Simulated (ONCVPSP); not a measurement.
# An ONCV potential for copper, from input to tests

Do these settings give a usable potential? It is generated, then checked for transferability, scattering, ghosts and hardness.

Method: ONCVPSP 4.0.1.1 (patched build), PBE, scalar-relativistic.

**1. Starting point**

The settings as typed:

* element: copper (Cu, Z = 29)
* type: optimised norm-conserving Vanderbilt (ONCV)
* frozen core: [Ne]
* valence charge: 19
* reference configuration: 3s2 3p6 3d10 4s1
* partial waves: 3s+4s: rc 1.40 bohr, ncon 4, nbas 8, qcut 8.6 1/bohr, 2 projectors; 3p: rc 1.00 bohr, ncon 4, nbas 8, qcut 11.3 1/bohr, 1 projector; 3d: rc 1.20 bohr, ncon 4, nbas 9, qcut 14.6 1/bohr, 2 projectors, debl 4 Ha
* local potential: polynomial inside 0.85 bohr (lpopt 5, dvloc0 0 Ha)
* core correction: not asked for

An earlier all-electron run gives the scale for the radii.

All-electron outer shells of the reference configuration (PBE, scalar-relativistic, ld1.x):

| shell | level (eV) | outermost node (bohr) | outermost maximum (bohr) |
| --- | --- | --- | --- |
| 2p | -916.98 | – | 0.16 |
| 3s | -114.70 | 0.29 | 0.61 |
| 3p | -72.14 | 0.26 | 0.62 |
| 3d | -5.04 | – | 0.60 |
| 4s | -4.61 | 0.89 | 2.27 |
| 4p | -0.70 | 0.97 | 3.65 |

**2. Generating the potential**

Cu.dat

```
# ATOM AND REFERENCE CONFIGURATION
# atsym  z   nc   nv     iexc    psfile
  Cu 29.00    3    4        4      upf
#
#   n    l    f
    1    0    2.00
    2    0    2.00
    2    1    6.00
    3    0    2.00
    3    1    6.00
    3    2   10.00
    4    0    1.00
#
# PSEUDOPOTENTIAL AND OPTIMIZATION
# lmax
    2
#
#   l,   rc,      ep,       ncon, nbas, qcut
    0    1.40    0.00    4    8    8.60
    1    1.00    0.00    4    8   11.30
    2    1.20    0.00    4    9   14.60
#
# LOCAL POTENTIAL
# lloc, lpopt,  rc(5),   dvloc0
    4    5    0.85    0.00
#
# VANDERBILT-KLEINMAN-BYLANDER PROJECTORs
# l, nproj, debl
    0    2    2.50
    1    1    3.10
    2    2    4.00
#
# MODEL CORE CHARGE
# icmod, fcfact, rcfact
    0    0.00    0.00
#
# LOG DERIVATIVE ANALYSIS
# epsh1, epsh2, depsh
   -6.00    5.00    0.04
#
# OUTPUT GRID
# rlmax, drl
    6.00    0.01
#
# TEST CONFIGURATIONS
# ncnf
    4
# nvcnf
#   n    l    f
    4
    3    0    2.00
    3    1    6.00
    3    2   10.00
    4    0    0.00
#
    4
    3    0    2.00
    3    1    6.00
    3    2    9.00
    4    0    0.00
#
    4
    3    0    2.00
    3    1    6.00
    3    2    8.00
    4    0    0.00
#
    4
    3    0    2.00
    3    1    6.00
    3    2    7.00
    4    0    0.00
#
```

Command:

```sh
$ oncvpsp.x < Cu.dat > Cu.out
```

The output, Cu.out (without the consistency checks and plot data):

```text
ONCVPSP  (Optimized Norm-Conservinng Vanderbilt PSeudopotential)
scalar-relativistic version 4.0.1.1, modified

#   n    l    f        energy (Ha)
    1    0    2.00    -3.2527452E+02
    2    0    2.00    -3.9045224E+01
    2    1    6.00    -3.3698282E+01
    3    0    2.00    -4.2152924E+00
    3    1    6.00    -2.6512387E+00
    3    2   10.00    -1.8516466E-01
    4    0    1.00    -1.6941097E-01

Reference configufation results
  iterations    31
  all-electron total energy (Ha)   -1.65484922D+03

Begin loop to  construct optimized pseudo wave functions
and semi-local pseudopoentials for all angular momenta

Calculating optimized projector #   1

 for l=   0

    Fraction of norm inside rc  0.981178
    Optimizing pswf for qcut=   8.60 a_B^-1,  ecut=  37.02 Ha
    Residual kinetic energy error=  6.82D-07 Ha

    Energy error per electron        Cutoff
         Ha          eV             Ha
         0.01000     0.27211       13.14
         0.00100     0.02721       16.74
         0.00010     0.00272       19.86
         0.00001     0.00027       29.27

Calculating optimized projector #   2

 for l=   0

    Fraction of norm inside rc  0.056748
    Optimizing pswf for qcut=   8.60 a_B^-1,  ecut=  37.02 Ha
    Residual kinetic energy error=  2.87D-06 Ha

    Energy error per electron        Cutoff
         Ha          eV             Ha
         0.01000     0.27211        8.74
         0.00100     0.02721       12.65
         0.00010     0.00272       24.91
         0.00001     0.00027       33.22

Calculating optimized projector #   1

 for l=   1

    Fraction of norm inside rc  0.815816
    Optimizing pswf for qcut=  11.32 a_B^-1,  ecut=  64.05 Ha
    Residual kinetic energy error=  1.63D-06 Ha

    Energy error per electron        Cutoff
         Ha          eV             Ha
         0.01000     0.27211       36.04
         0.00100     0.02721       45.52
         0.00010     0.00272       53.27
         0.00001     0.00027       59.53

   Wellstate for l =  2  n =  5
     eigenvalue =   3.8148
     asymptotic potential =   4.3148
     half-point radius =  2.5352

Calculating optimized projector #   1

 for l=   2

    Fraction of norm inside rc  0.704872
    Optimizing pswf for qcut=  14.59 a_B^-1,  ecut= 106.43 Ha
    Residual kinetic energy error=  1.58D-05 Ha

    Energy error per electron        Cutoff
         Ha          eV             Ha
         0.01000     0.27211       63.86
         0.00100     0.02721       76.43
         0.00010     0.00272       87.25
         0.00001     0.00027      282.64

Calculating optimized projector #   2

 for l=   2

    Fraction of norm inside rc  0.092015
    Optimizing pswf for qcut=  14.59 a_B^-1,  ecut= 106.43 Ha
    Residual kinetic energy error=  1.06D-06 Ha

    Energy error per electron        Cutoff
         Ha          eV             Ha
         0.01000     0.27211       64.65
         0.00100     0.02721       78.95
         0.00010     0.00272       90.22
         0.00001     0.00027       98.61

Construct Vanderbilt / Kleinmman-Bylander projectors

B matrix Hermiticity error, ll=   0
   1   2    4.1653E-04

  Orthonormal projector coefficients  1.1857E+01  2.0184E+00

B matrix Hermiticity error, ll=   2
   1   2   -4.4396E-04

  Orthonormal projector coefficients -1.0770E+01 -3.0700E+00

Pseudoatom total energy -195.549639

Diagnostic tests using Vanderbilt-Kleinman-Bylander pseudopotentials
  1 or more projectors used as specified by nproj input data

   l    rcore       rmatch      e in        delta e   norm test  slope test

   0   1.4020244   1.4445929  -4.2152924   0.0000066   1.0002474   1.0002162
   0   1.4020244   1.4445929  -0.1694110   0.0000026   1.0000273   1.0000203

   1   1.0029254   1.0333764  -2.6512387  -0.0000301   0.9999893   1.0000171

   2   1.2000741   1.2365110  -0.1851647  -0.0000041   1.0001155   1.0001221
   2   1.2000741   1.2365110   3.8148353   0.0001222   1.0002621   1.0002621

 Testing for bound ghosts
   n   l    E NL Schr. Eq   E Basis Diag.   E Cutoff

   1   0       -4.215286       -4.215285    134.80
   2   0       -0.169408       -0.069444    134.80

   2   1       -2.651269       -2.650941    221.57

   3   2       -0.185169       -0.175235    307.70

 Testing for highly-localized positive-energy ghosts
       l    <radius>/rc     E Basis Diag.   E Cutoff

Test configuration 0

   n   l     f        eae           eps        diff
   1   0  2.0000 -325.27451999
   2   0  2.0000  -39.04522397
   2   1  6.0000  -33.69828223
   3   0  2.0000   -4.21529237   -4.21528581    6.56D-06
   3   1  6.0000   -2.65123870   -2.65126884   -3.01D-05
   3   2 10.0000   -0.18516466   -0.18516875   -4.08D-06
   4   0  1.0000   -0.16941097   -0.16940838    2.59D-06

    Total energies and differences
      AE_ref= -1.65484922D+03  AE_tst= -1.65484922D+03  dif=  0.00D+00
      PS_ref= -1.95549639D+02  PS_tst= -1.95549639D+02  dif=  4.04D-12
      PSP excitation error= -4.04D-12

Test configuration 1

   n   l     f        eae           eps        diff
   1   0  2.0000 -325.59186900
   2   0  2.0000  -39.35290449
   2   1  6.0000  -34.00678728
   3   0  2.0000   -4.53200588   -4.53111871    8.87D-04
   3   1  6.0000   -2.96913099   -2.96873083    4.00D-04
   3   2 10.0000   -0.50194273   -0.50198098   -3.82D-05

    Total energies and differences
      AE_ref= -1.65484922D+03  AE_tst= -1.65454971D+03  dif=  3.00D-01
      PS_ref= -1.95549639D+02  PS_tst= -1.95250237D+02  dif=  2.99D-01
      PSP excitation error=  1.12D-04

Test configuration 2

   n   l     f        eae           eps        diff
   1   0  2.0000 -326.21755518
   2   0  2.0000  -39.99094519
   2   1  6.0000  -34.64342349
   3   0  2.0000   -5.15541721   -5.15549721   -8.00D-05
   3   1  6.0000   -3.58743895   -3.58754179   -1.03D-04
   3   2  9.0000   -1.08881248   -1.08874935    6.31D-05

    Total energies and differences
      AE_ref= -1.65484922D+03  AE_tst= -1.65376575D+03  dif=  1.08D+00
      PS_ref= -1.95549639D+02  PS_tst= -1.94466177D+02  dif=  1.08D+00
      PSP excitation error=  7.40D-06

Test configuration 3

psatom: WARNING lschvkbb convergence error n,l,iter=   3   2   3
ea(ii),et,emin,emax -1.851687E-01 -2.036856E-01 -2.036856E-01 -2.036856E-01
run_config: WARNING for fully non-local PS atom, stg. 1
 WARNING no output for configuration 4

Test configuration 4

psatom: WARNING lschvkbb convergence error n,l,iter=   3   2   3
ea(ii),et,emin,emax -1.851687E-01 -2.036856E-01 -2.036856E-01 -2.036856E-01
run_config: WARNING for fully non-local PS atom, stg. 1
 WARNING no output for configuration 5
```

Run time: 2.2 s. Hardware: 1 thread of Intel Xeon 6975P-C, shared host.

All-electron and pseudo partial waves u(r) = r·R(r), from the program's wave files:

```tsv
r (bohr)	3p AE	3p PS
0.070	-0.4811	0.0444
0.140	-0.6386	0.1702
0.210	-0.3337	0.3563
0.280	0.1370	0.5736
0.350	0.5774	0.7904
0.420	0.9084	0.9784
0.490	1.1174	1.1177
0.560	1.2209	1.1994
0.630	1.2440	1.2238
0.700	1.2116	1.1996
0.770	1.1444	1.1393
0.840	1.0574	1.0560
0.910	0.9615	0.9613
0.980	0.8639	0.8639
1.050	0.7690	0.7691
1.120	0.6798	0.6798
1.190	0.5974	0.5975
1.260	0.5228	0.5228
1.330	0.4557	0.4557
1.400	0.3961	0.3961
1.470	0.3434	0.3434
1.540	0.2971	0.2971
1.610	0.2566	0.2566
1.680	0.2213	0.2213
1.750	0.1907	0.1907
1.820	0.1641	0.1641
```

**3. The configuration tests of the same run**

2 tests gave no usable energy difference (3s2 3p6 3d8 4s0; 3s2 3p6 3d7 4s0).

The tests as a table, with energies relative to 3s2 3p6 3d10 4s1.

```csv
valence configuration,charge,ΔE all-electron (eV),error AE − PS (meV)
3s2 3p6 3d10 4s0,+1,8.150,+3.0
3s2 3p6 3d9 4s0,+2,29.483,+0.2
```

**4. Does it scatter like the atom?**

Taken from the files of the generation run. The phase is arctan(r·R′/R) of the radial function R, unwrapped, with energies in Ha. A pole is an energy at which the radial function vanishes at the test radius. The pseudo phase is shifted by a multiple of π to meet the all-electron one at the reference energy. Levels narrower than the energy grid can be missing from the poles. The last column is the largest difference on the grid between −0.5 and +0.5 Ha.

```tsv
channel	radius (bohr)	reference (Ha)	poles AE	poles PS	window around the reference with phases within 0.05 rad (Ha)	largest difference near zero (rad)
s	1.42	-0.17	-3.97	-3.97	the whole range	0.000
p	1.01	-2.65	-0.49	-0.50	the whole range	0.002
d	1.21	-0.19	0.91	0.91	the whole range	0.000
```

Phases (rad) along the scan:

```tsv
E (Ha)	p AE	p PS	d AE	d PS
-5.96	0.808	0.806	1.261	1.261
-5.40	0.612	0.610	1.239	1.240
-4.84	0.290	0.286	1.213	1.213
-4.28	-0.188	-0.191	1.180	1.180
-3.72	-0.679	-0.680	1.136	1.136
-3.16	-1.020	-1.020	1.074	1.074
-2.60	-1.230	-1.230	0.980	0.981
-2.04	-1.364	-1.364	0.820	0.820
-1.48	-1.457	-1.458	0.496	0.496
-0.92	-1.527	-1.528	-0.195	-0.195
-0.36	-1.583	-1.584	-0.952	-0.952
0.20	-1.631	-1.632	-1.335	-1.335
0.76	-1.673	-1.676	-1.531	-1.531
1.32	-1.714	-1.718	-1.660	-1.660
1.88	-1.755	-1.760	-1.767	-1.767
2.44	-1.798	-1.805	-1.876	-1.876
3.00	-1.844	-1.854	-2.010	-2.010
3.56	-1.897	-1.912	-2.201	-2.201
4.12	-1.961	-1.983	-2.512	-2.512
4.68	-2.041	-2.074	-3.013	-3.013
```

**5. Plane-wave cutoff and ghosts**

Read off the output, the cutoffs (Ha) at which the residual kinetic energy of the hardest occupied pseudo-wave falls to 1 and 0.1 mHa per electron: 76 Ha and 87 Ha.

The program's own ghost test: no bound ghost flagged; no localised positive-energy state flagged.

Cutoff (Ha) at which the first wave of each channel reaches a given error (Ha per electron):

```tsv
error	s	p	d
1.0e-02	13.1	36.0	63.9
3.2e-03	15.1	41.0	70.6
1.0e-03	16.7	45.5	76.4
3.2e-04	18.4	49.7	81.8
1.0e-04	19.9	53.3	87.3
3.2e-05	21.9	56.5	93.2
1.0e-05	29.3	59.5	282.6
```

**6. Summary of results**

```
                                                quantity                                              value
  cutoffs for 1 and 0.1 mHa per electron, occupied waves                                    76 Ha and 87 Ha
                                            bound ghosts                                         none found
                                          GHOST(+) flags                                 none at low energy
                            largest test error (AE − PS)  +3.0 meV, for 3s2 3p6 3d10 4s0 (2 tests unsolved)
largest phase difference near zero energy, channels read                                          0.002 rad
```

The worst unpolarised test, 3s2 3p6 3d10 4s0, is off by 3.0 meV on 8.2 eV; by total energies transferability rates as very good where solved. Of the tests 2 gave no usable energy difference, which is a warning in itself. It counts as very hard, with 76 Ha needed at the looser tolerance. At the looser tolerance the 3d wave is the slowest; 3p needs 46 Ha. No bound ghost shows below the valence levels. Near zero energy the phases of the channels with partial waves agree within 0.002 rad. All of this concerns the isolated atom, not yet a solid.
